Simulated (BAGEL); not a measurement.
# One shape, several levels: [C2H5Si2]− (SMILES [SiH2-]C#C[SiH3])

Wanted: a comparison of 4 runs (B3LYP/6-31G*, B3LYP/cc-pVDZ, PBE0/cc-pVDZ, RI-MP2/cc-pVDZ) of [C2H5Si2]−. 

The results are computed with BAGEL 1.2.2.

## Step 1: The molecule

[C2H5Si2]− has 9 atoms, charge -1, and is taken as a singlet. As SMILES, `[SiH2-]C#C[SiH3]`. The shape is that of a GFN2-xTB optimisation.

Bond lengths: Si1–C2 1.815 Å, C2–C3 1.233 Å, C3–Si4 1.802 Å, Si1–H5 1.485 Å, Si1–H6 1.486 Å, Si4–H7 1.496 Å, Si4–H8 1.495 Å, Si4–H9 1.486 Å. Some angles: Si1–C2–C3 161.9°, C2–C3–Si4 172.9°, C2–Si1–H5 106.0°, C2–Si1–H6 106.3°, C3–Si4–H7 115.1°, C3–Si4–H8 115.2°, C3–Si4–H9 111.9°, H5–Si1–H6 103.7°, H7–Si4–H8 102.9°, H7–Si4–H9 105.2°.

## Step 2: The energy at B3LYP/6-31G(d) (density fitting with qzvpp-jkfit, spherical functions) (run 1)

The input, dft.json:

```json
{ "bagel": [

{
  "title": "molecule",
  "basis": "6-31gs.json",
  "df_basis": "qzvpp-jkfit",
  "angstrom": true,
  "geometry": [
    { "atom": "Si", "xyz": [   -0.026020,    2.456620,   -1.266290 ] },
    { "atom": "C", "xyz": [   -0.154570,    0.848280,   -0.434420 ] },
    { "atom": "C", "xyz": [    0.144260,   -0.210860,    0.121250 ] },
    { "atom": "Si", "xyz": [    0.362080,   -1.804040,    0.934380 ] },
    { "atom": "H", "xyz": [   -0.789330,    2.324150,   -2.533730 ] },
    { "atom": "H", "xyz": [   -0.838990,    3.406310,   -0.463860 ] },
    { "atom": "H", "xyz": [   -0.703870,   -2.814380,    0.648480 ] },
    { "atom": "H", "xyz": [    1.617820,   -2.533610,    0.579730 ] },
    { "atom": "H", "xyz": [    0.388620,   -1.672480,    2.414470 ] }
  ]
},
{ "title": "ks", "xc_func": "b3lyp", "charge": -1 },
{ "title": "print", "file": "orbitals.molden", "orbitals": true }

]}
```

The basis set 6-31G* is read from a file made from the Basis Set Exchange's data (not shown).

On the command line:

```bash
$ BAGEL_NUM_THREADS=1 BAGEL dft.json > dft.out
```

The program printed:

```text
* using 1 threads per process

  ===============================================================
  ===============================================================

  *** Geometry ***

  { "atom" : "Si", "xyz" : [     -0.049171,      4.642339,     -2.392941 ] },
  { "atom" : "C", "xyz" : [     -0.292095,      1.603017,     -0.820935 ] },
  { "atom" : "C", "xyz" : [      0.272612,     -0.398468,      0.229129 ] },
  { "atom" : "Si", "xyz" : [      0.684232,     -3.409142,      1.765722 ] },
  { "atom" : "H", "xyz" : [     -1.491618,      4.392007,     -4.788056 ] },
  { "atom" : "H", "xyz" : [     -1.585461,      6.436993,     -0.876568 ] },
  { "atom" : "H", "xyz" : [     -1.330122,     -5.318407,      1.225450 ] },
  { "atom" : "H", "xyz" : [      3.057237,     -4.787829,      1.095531 ] },
  { "atom" : "H", "xyz" : [      0.734385,     -3.160529,      4.562687 ] },

  Number of auxiliary basis functions:      496

  Since a DF basis is specified, we compute 2- and 3-index integrals:
    o Being stored without compression. Storage requirement is 0.022 GB

  Number of basis functions:       74
  Number of electrons      :       45

    * METHOD: MOLECULE                             0.25

  *** Kohn-Sham DFT ***

    * Removing 14225 points whose weight is below 1.00e-10
    * Grid points: 119929

  === Nuclear Repulsion ===
   158.5043060765

       - DIIS with orbital gradients will be used.

  === KS iteration (b3lyp / 6-31gs.json) ===
      0       -622.38129238          0.12984350           0.37
      1       -634.03802083          0.08227509           0.35
      2       -608.82663570          0.19432480           0.35
      3       -629.74700471          0.16515413           0.35
      4       -632.33142428          0.15767989           0.35
      5       -634.97796315          0.16359675           0.35
      6       -634.60731188          0.16459340           0.35
      7       -632.28096287          0.09356530           0.35
      8       -641.52086443          0.13514287           0.35
      9       -644.71229243          0.11753184           0.35
     10       -646.60823995          0.12391813           0.35
     11       -648.35146101          0.12329716           0.35
     12       -652.30496511          0.09067499           0.35
     13       -626.98737108          0.10739552           0.35
     14       -647.76875677          0.08062830           0.35
     15       -657.32431655          0.04233780           0.35
     16       -657.72001077          0.03226742           0.35
     17       -658.05022471          0.01012189           0.35
     18       -658.14323530          0.00434732           0.35
     19       -658.15055476          0.00122123           0.35
     20       -658.15140469          0.00018749           0.35
     21       -658.15141354          0.00013287           0.36
     22       -658.15141957          0.00004920           0.35
     23       -658.15142081          0.00000480           0.35
     24       -658.15142082          0.00000198           0.35
     25       -658.15142083          0.00000140           0.35
     26       -658.15142083          0.00000059           0.35
     27       -658.15142083          0.00000008           0.36
     28       -658.15142083          0.00000009           0.36
     29       -658.15142083          0.00000002           0.37
     30       -658.15142083          0.00000000           0.37
    * SCF iteration converged.

    * Permanent dipole moment:
           (    0.121880,     2.009821,    -1.034801) a.u.

    * METHOD: KS                                  11.57

    * METHOD: PRINT                                0.01

  ===============================================================
```

It took 12 s on 1 thread of Arm Neoverse V1, shared host; peak memory 0.44 GiB.

## Step 3: The energy at B3LYP/cc-pVDZ (density fitting with qzvpp-jkfit) (run 2)

dft.json, as its differences from that of step 2:

```diff
@@ -4,3 +4,3 @@
   "title": "molecule",
-  "basis": "6-31gs.json",
+  "basis": "cc-pvdz.json",
   "df_basis": "qzvpp-jkfit",
```

The basis set cc-pVDZ is read from a file made from the Basis Set Exchange's data (not shown).

On the command line:

```bash
$ BAGEL_NUM_THREADS=1 BAGEL dft.json > dft.out
```

The program printed:

```text
* using 1 threads per process

  ===============================================================
  ===============================================================

  *** Geometry ***

  { "atom" : "Si", "xyz" : [     -0.049171,      4.642339,     -2.392941 ] },
  { "atom" : "C", "xyz" : [     -0.292095,      1.603017,     -0.820935 ] },
  { "atom" : "C", "xyz" : [      0.272612,     -0.398468,      0.229129 ] },
  { "atom" : "Si", "xyz" : [      0.684232,     -3.409142,      1.765722 ] },
  { "atom" : "H", "xyz" : [     -1.491618,      4.392007,     -4.788056 ] },
  { "atom" : "H", "xyz" : [     -1.585461,      6.436993,     -0.876568 ] },
  { "atom" : "H", "xyz" : [     -1.330122,     -5.318407,      1.225450 ] },
  { "atom" : "H", "xyz" : [      3.057237,     -4.787829,      1.095531 ] },
  { "atom" : "H", "xyz" : [      0.734385,     -3.160529,      4.562687 ] },

  Number of auxiliary basis functions:      496

  Since a DF basis is specified, we compute 2- and 3-index integrals:
    o Being stored without compression. Storage requirement is 0.031 GB

  Number of basis functions:       89
  Number of electrons      :       45

    * METHOD: MOLECULE                             0.26

  *** Kohn-Sham DFT ***

    * Removing 14225 points whose weight is below 1.00e-10
    * Grid points: 119929

  === Nuclear Repulsion ===
   158.5043060765

       - DIIS with orbital gradients will be used.

  === KS iteration (b3lyp / cc-pvdz.json) ===
      0       -623.96808684          0.08571232           0.45
      1       -633.73476594          0.07620448           0.43
      2       -611.79994994          0.12225904           0.43
      3       -644.92820183          0.10350890           0.43
      4       -649.92727860          0.09415965           0.43
      5       -650.03688244          0.08925963           0.46
      6       -650.08122015          0.08890556           0.47
      7       -629.64569209          0.09464834           0.46
      8       -649.06038698          0.06980797           0.46
      9       -657.15686134          0.03747889           0.46
     10       -657.85320647          0.02266408           0.46
     11       -658.08963543          0.00939952           0.46
     12       -658.17036580          0.00521998           0.46
     13       -658.18525198          0.00230613           0.45
     14       -658.18854169          0.00042118           0.46
     15       -658.18864669          0.00007791           0.47
     16       -658.18865033          0.00002714           0.45
     17       -658.18865043          0.00002093           0.43
     18       -658.18865078          0.00000582           0.43
     19       -658.18865081          0.00000238           0.43
     20       -658.18865081          0.00000091           0.43
     21       -658.18865081          0.00000038           0.45
     22       -658.18865081          0.00000008           0.46
     23       -658.18865081          0.00000004           0.46
     24       -658.18865081          0.00000000           0.45
    * SCF iteration converged.

    * Permanent dipole moment:
           (    0.011102,     1.943838,    -1.006027) a.u.

    * METHOD: KS                                  12.04

    * METHOD: PRINT                                0.02

  ===============================================================
```

Run time: 13 s. Hardware: 1 thread of Arm Neoverse V1, shared host; peak memory 0.5 GiB.

Run 3 isn't shown in full; the table further down has it.

## Step 4: The energy at RI-MP2/cc-pVDZ (density fitting with qzvpp-jkfit) (run 4)

The input, mp2.json:

```json
{ "bagel" : [

{
  "title" : "molecule",
  "basis" : "cc-pvdz.json",
  "df_basis" : "qzvpp-jkfit",
  "angstrom" : "true",
  "geometry" : [
    { "atom" : "Si", "xyz" : [      -0.026020,       2.456620,      -1.266290 ] },
    { "atom" : "C", "xyz" : [      -0.154570,       0.848280,      -0.434420 ] },
    { "atom" : "C", "xyz" : [       0.144260,      -0.210860,       0.121250 ] },
    { "atom" : "Si", "xyz" : [       0.362080,      -1.804040,       0.934380 ] },
    { "atom" : "H", "xyz" : [      -0.789330,       2.324150,      -2.533730 ] },
    { "atom" : "H", "xyz" : [      -0.838990,       3.406310,      -0.463860 ] },
    { "atom" : "H", "xyz" : [      -0.703870,      -2.814380,       0.648480 ] },
    { "atom" : "H", "xyz" : [       1.617820,      -2.533610,       0.579730 ] },
    { "atom" : "H", "xyz" : [       0.388620,      -1.672480,       2.414470 ] }
  ]
},

{
  "title" : "hf",
  "charge" : -1
},

{
  "title" : "mp2",
  "charge" : -1,
  "ncore" : 12
}

]}
```

The basis set cc-pVDZ is read from a file made from the Basis Set Exchange's data (not shown).

On the command line:

```bash
$ BAGEL_NUM_THREADS=1 BAGEL mp2.json > mp2.out
```

The program printed:

```text
* using 1 threads per process

  ===============================================================
  ===============================================================

  *** Geometry ***

  { "atom" : "Si", "xyz" : [     -0.049171,      4.642339,     -2.392941 ] },
  { "atom" : "C", "xyz" : [     -0.292095,      1.603017,     -0.820935 ] },
  { "atom" : "C", "xyz" : [      0.272612,     -0.398468,      0.229129 ] },
  { "atom" : "Si", "xyz" : [      0.684232,     -3.409142,      1.765722 ] },
  { "atom" : "H", "xyz" : [     -1.491618,      4.392007,     -4.788056 ] },
  { "atom" : "H", "xyz" : [     -1.585461,      6.436993,     -0.876568 ] },
  { "atom" : "H", "xyz" : [     -1.330122,     -5.318407,      1.225450 ] },
  { "atom" : "H", "xyz" : [      3.057237,     -4.787829,      1.095531 ] },
  { "atom" : "H", "xyz" : [      0.734385,     -3.160529,      4.562687 ] },

  Number of auxiliary basis functions:      496

  Since a DF basis is specified, we compute 2- and 3-index integrals:
    o Being stored without compression. Storage requirement is 0.031 GB

  Number of basis functions:       89
  Number of electrons      :       45

    * METHOD: MOLECULE                             0.26

  *** RHF ***

  === Nuclear Repulsion ===
   158.5043060765

      * DIIS with orbital gradients will be used.

  === RHF iteration (cc-pvdz.json) ===
      0       -656.29481530          0.01108987           0.08
      1       -656.41162897          0.00570474           0.07
      2       -656.43303167          0.00161294           0.08
      3       -656.43541924          0.00057467           0.07
      4       -656.43565641          0.00021711           0.07
      5       -656.43569478          0.00005036           0.07
      6       -656.43570047          0.00001862           0.08
      7       -656.43570116          0.00000534           0.07
      8       -656.43570120          0.00000236           0.08
      9       -656.43570120          0.00000129           0.07
     10       -656.43570121          0.00000070           0.07
     11       -656.43570121          0.00000040           0.08
     12       -656.43570121          0.00000017           0.07
     13       -656.43570121          0.00000005           0.08
     14       -656.43570121          0.00000002           0.08
     15       -656.43570121          0.00000001           0.07
    * SCF iteration converged.

    * Permanent dipole moment:
           (    0.073558,     2.339704,    -1.204447) a.u.

    * METHOD: HF                                   1.38

  *** RHF ***

  === Nuclear Repulsion ===
   158.5043060765

      * DIIS with orbital gradients will be used.

  === RHF iteration (cc-pvdz.json) ===
      0       -656.43570121          0.00000000           0.07
    * SCF iteration converged.

    * Permanent dipole moment:
           (    0.073558,     2.339703,    -1.204447) a.u.

  === DF-MP2 calculation ===

    * freezing 12 orbitals
    * 3-index integral transformation done
    * assembly done

      MP2 correlation energy:   -0.4616756256      0.04

      MP2 total energy:       -656.8973768347

    * METHOD: MP2                                  0.20

  ===============================================================
```

It took 2 s on 1 thread of Arm Neoverse V1, shared host; peak memory 0.13 GiB.

## Step 5: All runs side by side

| run | level | frozen core orbitals | energy (Eh) | HOMO energy (eV) | LUMO energy (eV) | HOMO–LUMO gap (eV) | wall time |
| --- | --- | --- | --- | --- | --- | --- | --- |
| 1 | B3LYP/6-31G* (density fitting with qzvpp-jkfit, spherical functions) | – | -658.151421 | 0.44 | 4.14 | 3.71 | 12 s |
| 2 | B3LYP/cc-pVDZ (density fitting with qzvpp-jkfit) | – | -658.188651 | 0.39 | 4.00 | 3.62 | 13 s |
| 3 | PBE0/cc-pVDZ (density fitting with qzvpp-jkfit) | – | -657.797961 | 0.16 | 4.11 | 3.94 | 11 s |
| 4 | RI-MP2/cc-pVDZ (density fitting with qzvpp-jkfit) | 12 | -656.897377 | – | – | – | 2 s |

## Step 6: Outcome

```
                                           quantity          value
                                run 4: total energy  -656.89738 Eh
run 4: correlation energy (12 core orbitals frozen)     -461.7 mEh
```

In words: Over runs 1, 2, 3 the HOMO–LUMO gap runs from 3.62 eV (B3LYP/cc-pVDZ) to 3.94 eV (PBE0/cc-pVDZ). The empty levels of an anion lie above zero and hang on the basis. Totals of different functionals can't be ranked against each other. In runs 1, 2, 3 the HOMO lies above zero, so the outermost electron may be held by the basis alone. All runs together took 38 s, the longest 13 s.
